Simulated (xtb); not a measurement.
**C2HClF2O (SMILES O=CC(F)(F)Cl): a chain of runs**

We compute a geometry optimisation (singlet C2HClF2O, GFN2-xTB), then a geometry optimisation (singlet CHAlFN, GFN2-xTB), then a geometry optimisation (singlet C3H2AlClF3NO, GFN2-xTB) of C2HClF2O and its partners. 

The results are computed with xtb 6.7.1 later snapshot.

## 1. The system as given

The species is C2HClF2O (7 atoms), meant as a singlet with charge 0. SMILES: `O=CC(F)(F)Cl`. Geometry: relaxed at GFN2-xTB. This is one conformer, not always the lowest. The run starts from this shape.

Bond lengths: O1–C2 1.187 Å, C2–C3 1.533 Å, C3–F4 1.333 Å, C3–F5 1.342 Å, C3–Cl6 1.798 Å, C2–H7 1.103 Å. Angles: O1–C2–C3 124.0°, C2–C3–F4 114.2°, C2–C3–F5 111.8°, C2–C3–Cl6 104.9°, F4–C3–F5 107.1°, F4–C3–Cl6 109.7°, F5–C3–Cl6 108.9°, O1–C2–H7 124.7°, C3–C2–H7 111.2°.

## 2. A geometry optimisation at GFN2-xTB (run 1)

Contents of input.inp:

```
$chrg 0
$spin 0
$end
```

Contents of input.xyz:

```xyz
7
C2HClF2O
O      0.227160    -1.764550     0.648940
C      0.578130    -0.702710     0.249990
C     -0.377240     0.373270    -0.278530
F     -1.523010    -0.103500    -0.764700
F      0.187590     1.109940    -1.247630
Cl    -0.713210     1.429770     1.136470
H      1.620580    -0.342220     0.255460
```

Run with:

```
$ xtb input.xyz --input input.inp -o tight --gfn 2 > out.txt
```

The log of the run:

```text
* xtb version 6.7.1
[...]
          :  # basis functions                  31          :
[...]
          :  # electrons                        36          :
[...]
          :  Hamiltonian                  GFN2-xTB          :
[...]
          :  net charge                          0          :
          :  unpaired electrons                  0          :
[...]
   *** convergence criteria satisfied after 13 iterations ***
[...]
   *** GEOMETRY OPTIMIZATION CONVERGED AFTER 2 ITERATIONS ***
[...]
   *** convergence criteria satisfied after 3 iterations ***
[...]
         ::                     SUMMARY                     ::
         :::::::::::::::::::::::::::::::::::::::::::::::::::::
         :: total energy             -22.826357510263 Eh    ::
         :: gradient norm              0.000464565989 Eh/a0 ::
         :: HOMO-LUMO gap              3.373363906750 eV    ::
         ::.................................................::
         :: SCC energy               -22.923018090893 Eh    ::
         :: -> isotropic ES            0.044229323095 Eh    ::
         :: -> anisotropic ES          0.002760532067 Eh    ::
         :: -> anisotropic XC         -0.011007739177 Eh    ::
         :: -> dispersion             -0.004107474341 Eh    ::
         :: repulsion energy           0.096660580630 Eh    ::
         :: add. restraining           0.000000000000 Eh    ::
         :: total charge              -0.000000000000 e     ::
         :::::::::::::::::::::::::::::::::::::::::::::::::::::
[...]
        18        2.0000           -0.4614826             -12.5576 (HOMO)
        19                         -0.3375138              -9.1842 (LUMO)
[...]
     #   Z          covCN         q      C6AA      α(0)
     1   8          0.856    -0.221    18.406     5.752
     2   6          2.815     0.197    23.815     7.996
     3   6          3.429     0.376    17.312     6.349
     4   9          0.809    -0.160    10.827     3.887
     5   9          0.811    -0.178    11.013     3.920
     6  17          0.992    -0.096   102.156    15.463
     7   1          0.923     0.082     1.956     2.187
[...]
     #   Z sym  total        # sym  WBO       # sym  WBO       # sym  WBO
 ---------------------------------------------------------------------------
     1   8      2.168 --     2      1.996
     2   6      3.924 --     1      1.996     7      0.922     3      0.921
     3   6      3.865 --     4      0.995     5      0.976     2      0.921
                             6      0.904
     4   9      1.127 --     3      0.995
     5   9      1.104 --     3      0.976
     6  17      1.094 --     3      0.904
     7   1      0.993 --     2      0.922
 ---------------------------------------------------------------------------
[...]
molecular dipole:
                 x           y           z       tot (Debye)
 q only:        0.630       0.084       0.109
   full:        0.627       0.383       0.254       1.976
molecular quadrupole (traceless):
[...]
          | TOTAL ENERGY              -22.826357510263 Eh   |
          | GRADIENT NORM               0.000464565989 Eh/α |
          | HOMO-LUMO GAP               3.373363906750 eV   |
           -------------------------------------------------
[...]
```

Standard error:

```text
normal termination of xtb
```

It also wrote xtbopt.xyz:

```text
7
 energy: -22.826357510263 gnorm: 0.000464565989 xtb: 6.7.1
O            0.22705957451345       -1.76496507643946        0.64937045728987
C            0.57825184150739       -0.70310401016564        0.24918826489216
C           -0.37726193734541        0.37344709463927       -0.27874710679755
F           -1.52323023883630       -0.10326475703990       -0.76466709100089
F            0.18738116486447        1.10998607697602       -1.24789978379472
Cl          -0.71282331788277        1.42952027498142        1.13651373411973
H            1.62062291317917       -0.34161960295172        0.25624152529140
```

Run time: 0.034 s. Hardware: 1 thread of Arm Neoverse V1, shared host.

## 3. CHAlFN: a geometry optimisation at GFN2-xTB (run 2)

Contents of input.xyz:

```xyz
5

N      1.99050000    -1.02305000     0.92802000
C      1.04606000    -0.53868000     0.48268000
Al    -0.58080000     0.30491000    -0.24127000
F     -0.93907000     0.17777000    -1.83508000
H     -1.51669000     1.07905000     0.66565000
```

Run with:

```
$ xtb input.xyz --opt tight --gfn 2 | tee input.out
```

The log of the run:

```text
* xtb version 6.7.1
[...]
          :  # basis functions                  23          :
[...]
          :  # electrons                        20          :
[...]
          :  Hamiltonian                  GFN2-xTB          :
[...]
          :  net charge                          0          :
          :  unpaired electrons                  0          :
[...]
   *** convergence criteria satisfied after 12 iterations ***
[...]
   *** GEOMETRY OPTIMIZATION CONVERGED AFTER 1 ITERATIONS ***
[...]
   *** convergence criteria satisfied after 3 iterations ***
[...]
         ::                     SUMMARY                     ::
         :::::::::::::::::::::::::::::::::::::::::::::::::::::
         :: total energy             -11.405661544038 Eh    ::
         :: gradient norm              0.000626322544 Eh/a0 ::
         :: HOMO-LUMO gap              4.025962434841 eV    ::
         ::.................................................::
         :: SCC energy               -11.536918482522 Eh    ::
         :: -> isotropic ES            0.041393375490 Eh    ::
         :: -> anisotropic ES          0.004195549429 Eh    ::
         :: -> anisotropic XC          0.008740826544 Eh    ::
         :: -> dispersion             -0.001908126045 Eh    ::
         :: repulsion energy           0.131256938484 Eh    ::
         :: add. restraining           0.000000000000 Eh    ::
         :: total charge               0.000000000000 e     ::
         :::::::::::::::::::::::::::::::::::::::::::::::::::::
[...]
        10        2.0000           -0.4217259             -11.4757 (HOMO)
        11                         -0.2737745              -7.4498 (LUMO)
[...]
     #   Z          covCN         q      C6AA      α(0)
     1   7          0.912    -0.157    24.389     7.142
     2   6          1.750     0.002    31.230     9.038
     3  13          2.399     0.459    97.714    20.625
     4   9          0.672    -0.219    11.448     3.994
     5   1          0.887    -0.085     5.092     3.532
[...]
     #   Z sym  total        # sym  WBO       # sym  WBO       # sym  WBO
 ---------------------------------------------------------------------------
     1   7      3.056 --     2      2.862     3      0.179
     2   6      3.834 --     1      2.862     3      0.900
     3  13      3.306 --     4      1.323     5      0.904     2      0.900
                             1      0.179
     4   9      1.374 --     3      1.323
     5   1      0.993 --     3      0.904
 ---------------------------------------------------------------------------
[...]
molecular dipole:
                 x           y           z       tot (Debye)
 q only:       -0.456       0.318       0.169
   full:       -0.756       0.477       0.056       2.277
molecular quadrupole (traceless):
[...]
          | TOTAL ENERGY              -11.405661544038 Eh   |
          | GRADIENT NORM               0.000626322544 Eh/α |
          | HOMO-LUMO GAP               4.025962434841 eV   |
           -------------------------------------------------
[...]
```

Standard error:

```text
normal termination of xtb
```

Run time: 0.03 s. Hardware: 1 thread of Arm Neoverse V1, shared host.

## 4. C3H2AlClF3NO: a geometry optimisation at GFN2-xTB (run 3)

Contents of mol.xyz:

```xyz
12

O      0.22716    -1.76455     0.64894
C      0.57813    -0.70271     0.24999
C     -0.37724     0.37327    -0.27853
F     -1.52301    -0.10350    -0.76470
F      0.18759     1.10994    -1.24763
Cl    -0.71321     1.42977     1.13647
H      1.62058    -0.34222     0.25546
N      2.82987    -1.39418     5.59662
C      3.18084    -0.72479     4.72850
Al     3.82099     0.41955     3.25774
F      2.77628     0.96459     2.11920
H      5.28328     0.80744     3.16317
```

Run with:

```
$ xtb mol.xyz -o tight --gfn2 --parallel 1 | tee xtb.out
```

The log of the run:

```text
* xtb version 6.7.1
[...]
          :  # basis functions                  54          :
[...]
          :  # electrons                        56          :
[...]
          :  Hamiltonian                  GFN2-xTB          :
[...]
          :  net charge                          0          :
          :  unpaired electrons                  0          :
[...]
   *** convergence criteria satisfied after 15 iterations ***
[...]
   *** GEOMETRY OPTIMIZATION CONVERGED AFTER 79 ITERATIONS ***
[...]
   *** convergence criteria satisfied after 3 iterations ***
[...]
         ::                     SUMMARY                     ::
         :::::::::::::::::::::::::::::::::::::::::::::::::::::
         :: total energy             -34.264265562629 Eh    ::
         :: gradient norm              0.000318850020 Eh/a0 ::
         :: HOMO-LUMO gap              1.161533680161 eV    ::
         ::.................................................::
         :: SCC energy               -34.489938960864 Eh    ::
         :: -> isotropic ES            0.096283715441 Eh    ::
         :: -> anisotropic ES          0.009038916189 Eh    ::
         :: -> anisotropic XC         -0.001468342514 Eh    ::
         :: -> dispersion             -0.010201571061 Eh    ::
         :: repulsion energy           0.225673398235 Eh    ::
         :: add. restraining           0.000000000000 Eh    ::
         :: total charge              -0.000000000000 e     ::
         :::::::::::::::::::::::::::::::::::::::::::::::::::::
[...]
        28        2.0000           -0.4007798             -10.9058 (HOMO)
        29                         -0.3580942              -9.7442 (LUMO)
[...]
     #   Z          covCN         q      C6AA      α(0)
     1   8          0.856    -0.202    18.091     5.703
     2   6          2.776     0.204    23.673     7.969
     3   6          3.437     0.357    17.445     6.351
     4   9          0.820    -0.166    10.891     3.899
     5   9          0.825    -0.148    10.706     3.866
     6  17          1.726     0.093    96.474    15.027
     7   1          0.923     0.112     1.680     2.027
     8   7          0.912    -0.194    25.200     7.260
     9   6          1.749    -0.016    31.720     9.109
    10  13          3.154     0.377    93.187    19.671
    11   9          0.672    -0.288    12.200     4.123
    12   1          0.885    -0.130     6.742     4.064
[...]
molecular dipole:
                 x           y           z       tot (Debye)
 q only:       -0.799       0.386      -1.284
   full:       -0.654       0.597      -1.444       4.305
molecular quadrupole (traceless):
[...]
          | TOTAL ENERGY              -34.264265562629 Eh   |
          | GRADIENT NORM               0.000318850020 Eh/α |
          | HOMO-LUMO GAP               1.161533680161 eV   |
           -------------------------------------------------
[...]
```

Standard error:

```text
normal termination of xtb
```

It also wrote xtbopt.xyz:

```text
12
 energy: -34.264265562629 gnorm: 0.000318850020 xtb: 6.7.1
O            0.55823429572325       -1.93745464498853        0.29233263186944
C            0.87235874532394       -0.87100118631579       -0.11515124372951
C            0.42154781683673        0.44769465209860        0.56723480708200
F           -0.79652890187977        0.80208773424867        0.12727585457421
F            1.24206678996884        1.45921491080862        0.26400114669185
Cl           0.36408569604128        0.28291597935812        2.32467028279586
H            1.47808226378068       -0.68084173151882       -1.01500880257532
N            2.54127513576973       -0.87473510164764        5.49246569756637
C            2.56191819616860       -0.42341365641822        4.43265123310414
Al           2.66443943384602        0.43153081641699        2.65456077113663
F            3.04897513134558       -0.48878562052828        1.32454681149955
H            2.93480539706318        1.92539784848549        2.51565081000313
```

Wall time 0.86 s (1 thread of Arm Neoverse V1, shared host).

Steps, from the record of the run:

```csv
step,energy from the first frame kept (eV)
0,0.0000
4,-0.0027
8,-0.0127
12,-0.0211
16,-0.0415
20,-0.1717
24,-0.5158
28,-0.6776
32,-0.7087
36,-0.7312
40,-0.7385
44,-0.7490
48,-0.7570
52,-0.7684
56,-0.7747
60,-0.7851
64,-0.7952
68,-0.8031
72,-0.8048
76,-0.8053
78,-0.8053
```

After the run. Bond lengths: O1–C2 1.184 Å, C2–C3 1.552 Å, C3–F4 1.343 Å, C3–F5 1.337 Å, C3–Cl6 1.766 Å, N8–C9 1.152 Å, Cl6–Al10 2.329 Å, C9–Al10 1.976 Å, Al10–F11 1.662 Å, C2–H7 1.101 Å, Al10–H12 1.524 Å. Some angles: O1–C2–C3 122.5°, C2–C3–F4 110.1°, C2–C3–F5 111.4°, C2–C3–Cl6 111.6°, F4–C3–F5 106.4°, F4–C3–Cl6 108.7°, F5–C3–Cl6 108.4°, C3–Cl6–Al10 95.9°, N8–C9–Al10 176.7°, Cl6–Al10–C9 92.8°.

## 5. Summary of results

| quantity | value |
| --- | --- |
| run 1, GFN2-xTB: total energy at the end | -22.82636 Eh |
| run 1, GFN2-xTB: dipole moment | 1.98 D |
| run 1, GFN2-xTB: HOMO energy | -12.56 eV |
| run 1, GFN2-xTB: LUMO energy | -9.18 eV |
| run 1, GFN2-xTB: HOMO–LUMO gap | 3.37 eV |
| run 1, GFN2-xTB: dispersion energy | -10.78 kJ/mol |
| run 1, GFN2-xTB: mean polarisability (D4 model) | 45.6 bohr³ |
| CHAlFN: total energy at the end | -11.40566 Eh |
| CHAlFN: dipole moment | 2.28 D |
| CHAlFN: HOMO energy | -11.48 eV |
| CHAlFN: LUMO energy | -7.45 eV |
| CHAlFN: HOMO–LUMO gap | 4.03 eV |
| CHAlFN: dispersion energy | -5.01 kJ/mol |
| CHAlFN: mean polarisability (D4 model) | 44.3 bohr³ |
| C3H2AlClF3NO: total energy at the end | -34.26427 Eh |
| C3H2AlClF3NO: dipole moment | 4.30 D |
| C3H2AlClF3NO: HOMO energy | -10.91 eV |
| C3H2AlClF3NO: LUMO energy | -9.74 eV |
| C3H2AlClF3NO: HOMO–LUMO gap | 1.16 eV |
| C3H2AlClF3NO: dispersion energy | -26.78 kJ/mol |
| C3H2AlClF3NO: mean polarisability (D4 model) | 89.1 bohr³ |

In words: The optimisation (run 1, GFN2-xTB) took 2 steps and changed the energy by -0.000 eV. Mulliken charges (run 1, GFN2-xTB) run from -0.22 on O1 to +0.38 on C3. The optimisation (C3H2AlClF3NO) took 79 steps and changed the energy by -0.805 eV. Bonds broke or formed on the way.
